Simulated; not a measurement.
# CH3ClOSi: the cost of one run

Program: an electronic-structure code, Gaussian basis. Level of theory: PBE0-D4/def2-TZVP structures, single points in def2-TZVPP, no counterpoise correction. These are calculated values, not measurements.

Levels: SPW92, PBE-D4, BLYP-D4, r2SCAN-D4, B97M-V, PBE0-D4, B3LYP-D4, r2SCAN0-D4, BHLYP-D4, CAM-B3LYP-D4, wB97X-V, wB97M-V, B2PLYP, PBE-QIDH, RPA on PBE, Hartree-Fock, MP2, CCSD, CCSD(T).

Cores are frozen in the correlated methods. B3LYP uses VWN-RPA correlation. B2PLYP carries no dispersion term here.

56 further runs of the same task are left out: 56 set aside as unsound or not needed.

## 1. The starting structure

The complex: 10 atoms, charge 0, spin multiplicity 1.

Atoms are counted from 1 here; the program's logs count them from 0.

Bond lengths: Si1–O3 1.656 Å, Si1–C4 1.797 Å, Si1–H6 1.466 Å, Si1–Cl7 2.058 Å, O2–H5 0.962 Å, O2–H8 0.963 Å, O3–C4 1.484 Å, C4–H9 1.090 Å, C4–H10 1.090 Å. Angles: O3–Si1–C4 50.7°, O3–Si1–H6 113.9°, O3–Si1–Cl7 111.4°, C4–Si1–H6 128.4°, C4–Si1–Cl7 120.9°, H6–Si1–Cl7 110.6°, H5–O2–H8 106.1°, Si1–O3–C4 69.5°, Si1–C4–O3 59.7°, Si1–C4–H9 123.2°, Si1–C4–H10 121.8°, O3–C4–H9 112.8°, O3–C4–H10 112.5°, H9–C4–H10 112.7°.

As a file:

| atom | x (Å) | y (Å) | z (Å) |
| --- | --- | --- | --- |
| Si1 | -0.5537 | 0.6353 | 0.0857 |
| O2 | 1.6141 | 0.0846 | 1.0672 |
| O3 | -1.9364 | 0.1740 | -0.7009 |
| C4 | -0.9742 | -0.9544 | -0.6383 |
| H5 | 1.8537 | -0.7616 | 0.6772 |
| H6 | -0.7782 | 1.1000 | 1.4583 |
| Cl7 | 0.4907 | 2.0435 | -0.9923 |
| H8 | 2.2442 | 0.7254 | 0.7211 |
| H9 | -1.3469 | -1.7960 | -0.0553 |
| H10 | -0.6133 | -1.2508 | -1.6228 |

Its parts: CH3ClOSi holds atoms 1, 3, 4, 6, 7, 9, 10; H2O holds atoms 2, 5, 8. Each part counts its atoms afresh in its own runs.

## 2. Relaxing CH3ClOSi alone

Contents of relax-a/in.yaml:

```yaml
crystal:
  periodic: [false, false, false]
  atoms:
    - {symbol: Si, position_ang: [-0.553736, 0.635301, 0.085734]}
    - {symbol: O, position_ang: [-1.936403, 0.173968, -0.700881]}
    - {symbol: C, position_ang: [-0.974166, -0.954385, -0.638275]}
    - {symbol: H, position_ang: [-0.778187, 1.099997, 1.458329]}
    - {symbol: Cl, position_ang: [0.490712, 2.043529, -0.992313]}
    - {symbol: H, position_ang: [-1.346873, -1.796013, -0.055283]}
    - {symbol: H, position_ang: [-0.613327, -1.250840, -1.622835]}
basis:
  gaussian: {orbitals: def2-TZVP}
hamiltonian: {xc: pbe0, dispersion: d4}
relax: {f_tol: 0.005, max_steps: 200}
```

The run is started by

```sh
$ dft run in.yaml --threads 4 --pin off --events-out ev --progress --plain --max-ram 9574MiB
```

**Question.** How long does this run take on 4 threads of Arm Neoverse V1, shared host?

About 15 s.
